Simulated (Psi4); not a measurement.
**GeSiH6 (SMILES [SiH3][GeH3]) at M06-2X/cc-pVDZ**

Aim: the vertical singlet–triplet gap of GeSiH6 at M06-2X/cc-pVDZ, from 2 runs. 

The results are computed with Psi4 1.11.

**1. The molecule**

GeSiH6: 8 atoms, total charge 0, spin state singlet. SMILES: `[SiH3][GeH3]`. The shape is that of a PBE0-D4/def2-TZVP optimisation.

Bond lengths: Si1–Ge2 2.378 Å, Si1–H3 1.487 Å, Si1–H4 1.487 Å, Si1–H5 1.487 Å, Ge2–H6 1.538 Å, Ge2–H7 1.538 Å, Ge2–H8 1.538 Å. Some angles: Si1–Ge2–H6 110.6°, Si1–Ge2–H7 110.6°, Si1–Ge2–H8 110.6°, Ge2–Si1–H3 110.1°, Ge2–Si1–H4 110.1°, Ge2–Si1–H5 110.1°, H6–Ge2–H7 108.3°, H6–Ge2–H8 108.3°, H7–Ge2–H8 108.3°, H3–Si1–H4 108.8°.

**2. Energy and forces at M06-2X/cc-pVDZ**

Contents of input.in:

```
memory 2200 MB

molecule geom {
  0 1
  Si    -0.516700     0.386500    -1.010200
  Ge     0.529700    -0.393800     0.977400
  H     -1.894900     0.857200    -0.710900
  H     -0.590800    -0.708400    -2.013300
  H      0.260800     1.514500    -1.587400
  H      0.619100     0.733600     2.019400
  H      1.954300    -0.890500     0.679100
  H     -0.269300    -1.556200     1.590100
  units angstrom
  symmetry c1
  no_reorient
  no_com
}

set globals {
  basis cc-pVDZ
  puream true
  e_convergence 1e-09
  d_convergence 1e-08
  scf_type pk
  dft_radial_points 99
  dft_spherical_points 590
}

E, wfn = gradient('m06-2x', return_wfn=True)
oeprop(wfn, 'QUADRUPOLE', 'LOWDIN_CHARGES', 'WIBERG_LOWDIN_INDICES')
```

Launch:

```
psi4 input.in input.out -n 1
```

input.out:

```text
[...]
  Running in c1 symmetry.
[...]
  Nuclear repulsion =  172.848354194366692
[...]
  Multiplicity = 1
[...]
  Nalpha       = 26
  Nbeta        = 26
[...]
    Number of basis functions: 75
[...]
   @RKS iter   1: -2369.26795438952013   -3.22740e+00   1.53064e-02 DIIS/ADIIS
[...]
   @RKS iter  10: -2370.01321881895910   -2.72848e-12   2.10200e-09 DIIS
[...]
  @RKS Final Energy: -2370.01321881895910
   => Energetics <=
    Nuclear Repulsion Energy =            172.8483541943666921
    One-Electron Energy =               -3643.7438355141398461
    Two-Electron Energy =                1149.1014712897813297
    DFT Exchange-Correlation Energy =     -48.2192087889674639
    Empirical Dispersion Energy =           0.0000000000000000
    VV10 Nonlocal Energy =                  0.0000000000000000
    Total Energy =                      -2370.0132188189595581
[...]
  -Total Gradient:
     Atom            X                  Y                   Z
    ------   -----------------  -----------------  -----------------
       1        0.001012874226    -0.000671564211     0.001765514667
       2       -0.000579236681     0.000426673229    -0.001003892259
       3        0.001279931655    -0.000423496595    -0.000331115385
       4        0.000047314019     0.001070529376     0.000882737663
       5       -0.000802677928    -0.001085674226     0.000511582270
       6        0.000007664202    -0.002600594190    -0.001885369363
       7       -0.002863770107     0.000915970664     0.001009169721
       8        0.001927709241     0.002361621241    -0.000917918009
[...]
 Multipole Moments:
 ------------------------------------------------------------------------------------
     Multipole            Electronic (a.u.)      Nuclear  (a.u.)        Total (a.u.)
 ------------------------------------------------------------------------------------
 L = 1.  Multiply by 2.5417464519 to convert [e a0] to [Debye]
 Dipole X            :        -18.5315543           18.5113792           -0.0201751
 Dipole Y            :         13.6970490          -13.6823730            0.0146760
 Dipole Z            :        -32.3732488           32.3351037           -0.0381451
 Magnitude           :                                                    0.0455792
 L = 2.  Multiply by 1.3450342976 to convert [e a0^2] to [Debye ang]
 Quadrupole XX       :       -101.7502628           74.9892704          -26.7609925
 Quadrupole XY       :         39.9184837          -39.8130265            0.1054571
[...]
```

It took 1.9 min on 1 thread of Intel Xeon Platinum 8259CL at 2.50GHz (Skylake/Cascade Lake), shared host; peak memory 1.6 GiB.

**3. The triplet, same level**

Contents of job.dat:

```
memory 2200 MB

molecule {
  0 3
  Si    -0.516700     0.386500    -1.010200
  Ge     0.529700    -0.393800     0.977400
  H     -1.894900     0.857200    -0.710900
  H     -0.590800    -0.708400    -2.013300
  H      0.260800     1.514500    -1.587400
  H      0.619100     0.733600     2.019400
  H      1.954300    -0.890500     0.679100
  H     -0.269300    -1.556200     1.590100
  units angstrom
  symmetry c1
}

set globals {
  reference uks
  puream true
  e_convergence 1e-09
  d_convergence 1e-08
  scf_type pk
  dft_radial_points 99
  dft_spherical_points 590
  maxiter 100
}

gradient("m06-2x/cc-pVDZ")
```

Launch:

```
psi4 job.dat job.out -n 1
```

job.out:

```text
[...]
  Running in c1 symmetry.
[...]
  Nuclear repulsion =  172.848354194366692
[...]
  Multiplicity = 3
[...]
  Nalpha       = 27
  Nbeta        = 25
[...]
    Number of basis functions: 75
[...]
   @UKS iter   1: -2368.82557024068501   -2.78502e+00   1.58287e-02 DIIS/ADIIS
[...]
   @UKS iter  26: -2369.76133140139609   -7.82165e-11   9.54563e-09 DIIS
[...]
   @S^2 Observed:                2.006363025E+00
[...]
  @UKS Final Energy: -2369.76133140139609
   => Energetics <=
    Nuclear Repulsion Energy =            172.8483541943666921
    One-Electron Energy =               -3642.5271407640466350
    Two-Electron Energy =                1148.1309117355515355
    DFT Exchange-Correlation Energy =     -48.2134565672679400
    Empirical Dispersion Energy =           0.0000000000000000
    VV10 Nonlocal Energy =                  0.0000000000000000
    Total Energy =                      -2369.7613314013960917
  UHF NO Occupations:
  HONO-2 :   25  A 1.9990957
  HONO-1 :   26  A 1.0000000
[...]
 Multipole Moments:
 ------------------------------------------------------------------------------------
     Multipole            Electronic (a.u.)      Nuclear  (a.u.)        Total (a.u.)
 ------------------------------------------------------------------------------------
 L = 1.  Multiply by 2.5417464519 to convert [e a0] to [Debye]
 Dipole X            :          4.0648702           -4.0468023            0.0180678
 Dipole Y            :         -3.0326762            3.0197182           -0.0129580
 Dipole Z            :          7.7206576           -7.6876906            0.0329670
 Magnitude           :                                                    0.0397640
[...]
  -Total Gradient:
     Atom            X                  Y                   Z
    ------   -----------------  -----------------  -----------------
       1        0.062095428400    -0.046599498963     0.119075575868
       2       -0.058642703032     0.044062281780    -0.112440882579
       3        0.002227266146     0.000463011691    -0.006847349006
       4       -0.002499366010     0.006328830951    -0.001562934426
       5       -0.005798221123    -0.002302776534    -0.003115720975
       6        0.001623217411    -0.008071807384    -0.001762818853
       7       -0.005642725024     0.001020212098     0.006096411560
       8        0.006661433194     0.005097926702     0.000568562240
[...]
```

Run time: 3.3 min. Hardware: 1 thread of Intel Xeon Platinum 8259CL at 2.50GHz (Skylake/Cascade Lake), shared host; peak memory 1.6 GiB.

**4. Summary of results**

Level: M06-2X/cc-pVDZ.

| quantity | value |
| --- | --- |
| singlet: total energy | -2370.01322 Eh |
| singlet: dipole moment | 0.12 D |
| singlet: HOMO energy | -9.24 eV |
| singlet: LUMO energy | 1.48 eV |
| singlet: HOMO–LUMO gap | 10.72 eV |
| singlet: largest force on an atom | 0.165 eV/Å |
| triplet: total energy | -2369.76133 Eh |
| triplet: dipole moment | 0.10 D |
| triplet: HOMO energy (highest over α and β) | -2.63 eV |
| triplet: ⟨S²⟩ | 2.006 |
| triplet: largest force on an atom | 7.310 eV/Å |
| vertical energy of the triplet above the singlet | 6.854 eV |

At this shape the triplet lies 6.85 eV (661 kJ/mol) above the singlet. With no_com the log's rotational constants are taken about the origin, not the centre of mass, so they aren't the molecule's.
